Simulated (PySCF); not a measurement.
# Am(64+): dipole response in even-tempered 18s14p7d4f4g

How polarisable is Am(64+) at the levels listed below?

Program: PySCF 2.14.0. Level of theory: unrestricted determinants in a Gaussian basis, no spin-orbit coupling in the energies. These are calculated values, not measurements, unless marked.

## (1) Starting point

```
Element     : americium (Z = 95)
Basis       : an uncontracted even-tempered set (18 s from 10 bohr⁻², ratio 2.5; 14 p from 13 bohr⁻², ratio 2.5; 7 d from 23 bohr⁻², ratio 2.5; 4 f from 61 bohr⁻², ratio 2.7; 4 g from 92 bohr⁻², ratio 2.7)
Hamiltonian : scalar relativity by spin-free X2C-1e
State 1     : Am(64+): [Ar] 3d10 4s2 4p1, 2P determinant
Methods     : UHF, PBE0
```

Outer shells as boxes (Hund's rule):

Am64+ [Ar] 3d10 4s2 4p1
```
[Ar] core
3d [↑↓][↑↓][↑↓][↑↓][↑↓]
4s [↑↓]
4p [↑ ][  ][  ]
```

One driver process ran all states and methods and kept the integrals in memory. Each run is shown as a PySCF script that sums up its settings (the driver passes frozen orbitals as a list and adds second-order terms of double hybrids); the logs are those of the runs themselves. The driver starts from symmetry-adapted Hartree-Fock orbitals, holds the occupation by maximum overlap and uses a logarithmic radial grid for functionals, so a plain start would take other cycles.

The integrals over 159 functions and the set-up took 1.4 s of CPU time.

## (2) Am(64+)

UHF:

File input.py:

```python
from pyscf import gto, scf, dft, mp, cc
mol = gto.M(atom="Am 0 0 0", charge=64, spin=1, symmetry="D2h",
            basis=gto.etbs([(0, 18, 10, 2.5), (1, 14, 13, 2.5), (2, 7, 23, 2.5), (3, 4, 61, 2.7), (4, 4, 92, 2.7)]),
            nucmod="G")
mf = scf.UHF(mol).sfx2c1e()
mf.irrep_nelec = {'Ag': (6, 6), 'B1g': (1, 1), 'B2g': (1, 1), 'B3g': (1, 1), 'B1u': (2, 2), 'B2u': (3, 2), 'B3u': (2, 2)}
mf.kernel()
```

Log:

```text
damping factor = 0
level_shift factor = 0
DIIS = <class 'pyscf.scf.diis.CDIIS'>
diis_start_cycle = 1
diis_space = 10
diis_damp = 0
SCF conv_tol = 1e-09
SCF conv_tol_grad = None
number electrons alpha = 16  beta = 15
cycle= 1 E= -26804.9506344677  delta_E= -0.00708  |g|= 0.0491  |ddm|= 0.0479
cycle= 2 E= -26804.9507025758  delta_E= -6.81e-05  |g|= 0.0053  |ddm|= 0.00495
cycle= 3 E= -26804.9507033839  delta_E= -8.08e-07  |g|= 5.03e-05  |ddm|= 0.00059
cycle= 4 E= -26804.9507033839  delta_E= -2.91e-11  |g|= 3.1e-06  |ddm|= 3.29e-06
converged SCF energy = -26804.9507033839  <S^2> = 0.75038331  2S+1 = 2.0003833
```

It used 53 s of CPU time after the integrals (shared host).

Orbital energies by shell (radii are means over both spins):

```
shell  electrons  mean orbital energy (eV)  spread (eV)  rms radius (bohr)
 1s α          1                 -129841.0            0             0.0145
 1s β          1                 -129837.6            0             0.0145
 2s α          1                  -27983.0            0             0.0588
 2s β          1                  -27981.1            0             0.0588
 2p α          3                  -23886.4        3.236             0.0558
 2p β          3                  -23882.8        4.479             0.0558
 3s α          1                   -9992.4            0              0.148
 3s β          1                   -9988.9            0              0.148
 3p α          3                   -8827.0        2.580              0.152
 3p β          3                   -8822.2        8.028              0.152
 3d α          5                   -7825.7        3.779              0.139
 3d β          5                   -7823.4        7.215              0.139
 4s α          1                   -4886.2            0              0.295
 4s β          1                   -4867.4            0              0.295
 4p α          1                   -4460.0            0              0.309
```

⟨S²⟩ = 0.750, ⟨L²⟩ = 2.00.

The driver then solved the coupled dipole response at imaginary frequencies: mean α = 0.007208 bohr³ (xx, yy, zz: 0.007924, 0.005776, 0.007924), C₆ = 0.0007812 au for a like pair.

Spin-orbit coupling, absent here, splits the open shell strongly.

PBE0:

Changes to input.py:

```diff
@@ -4,3 +4,3 @@
             nucmod="G")
-mf = scf.UHF(mol).sfx2c1e()
+mf = dft.UKS(mol, xc="PBE0").sfx2c1e()
 mf.irrep_nelec = {'Ag': (6, 6), 'B1g': (1, 1), 'B2g': (1, 1), 'B3g': (1, 1), 'B1u': (2, 2), 'B2u': (3, 2), 'B3u': (2, 2)}
```

Log:

```text
damping factor = 0
level_shift factor = 0
DIIS = <class 'pyscf.scf.diis.CDIIS'>
diis_start_cycle = 1
diis_space = 10
diis_damp = 0
SCF conv_tol = 1e-09
SCF conv_tol_grad = None
number electrons alpha = 16  beta = 15
XC functionals = PBE0
    C. Adamo and V. Barone.,  J. Chem. Phys. 110, 6158 (1999)
    M. Ernzerhof and G. E. Scuseria.,  J. Chem. Phys. 110, 5029 (1999)
cycle= 1 E= -26809.1641997819  delta_E= -0.0227  |g|= 0.0419  |ddm|= 0.0654
cycle= 2 E= -26809.1642060553  delta_E= -6.27e-06  |g|= 0.00144  |ddm|= 0.00153
cycle= 3 E= -26809.1642060693  delta_E= -1.4e-08  |g|= 0.000141  |ddm|= 6.95e-05
cycle= 4 E= -26809.1642060694  delta_E= -1.13e-10  |g|= 1.07e-05  |ddm|= 5.23e-06
converged SCF energy = -26809.1642060694  <S^2> = 0.75012418  2S+1 = 2.0001242
```

CPU time 67 s on a shared host, the integrals not counted.

The driver then solved the coupled dipole response at imaginary frequencies: mean α = 0.007077 bohr³ (xx, yy, zz: 0.007760, 0.005713, 0.007760), C₆ = 0.0007624 au for a like pair.

Radial density 4πr²ρ of Am(64+) at UHF, without picture-change correction:

```
r (bohr)  density  spin density
0.000283     11.1         0.000
0.000475     20.2         0.000
0.000799     35.5         0.000
 0.00134     59.6         0.001
 0.00226     93.3         0.005
 0.00380      130         0.022
 0.00640      150         0.089
  0.0108      134         0.315
  0.0181      120         0.825
  0.0304      168         1.086
  0.0512      166         0.079
  0.0861      140         1.436
   0.145      133         0.450
   0.244     30.9         3.886
   0.410     4.69         1.865
   0.690   0.0189         0.005
```

## (3) The response side by side

Am(64+), in atomic units:

```
method    mean α  C₆ (like pair)      S(−4)
   UHF  0.007208       0.0007812  2.417e-05
  PBE0  0.007077       0.0007624  2.331e-05
```

α(iu) at PBE0:

```
u (hartree)  α(iu) (bohr³)
          0       0.007077
       2.00       0.006985
       4.00       0.006725
       8.00       0.005867
       12.0       0.004875
       16.0       0.003987
       20.0       0.003276
       30.0       0.002154
       40.0       0.001577
       60.0       0.001045
        100      0.0006571
```

## (4) What came out

| quantity | value |
| --- | --- |
| α of Am(64+) | 0.007077 (PBE0) to 0.007208 (UHF) bohr³ |

**Reading.** A single London oscillator with the computed α and C₆ of Am(64+) at UHF would have ω = 4 C₆ / (3 α²) = 20.0 hartree. The basis is finite, and no extrapolation was made.
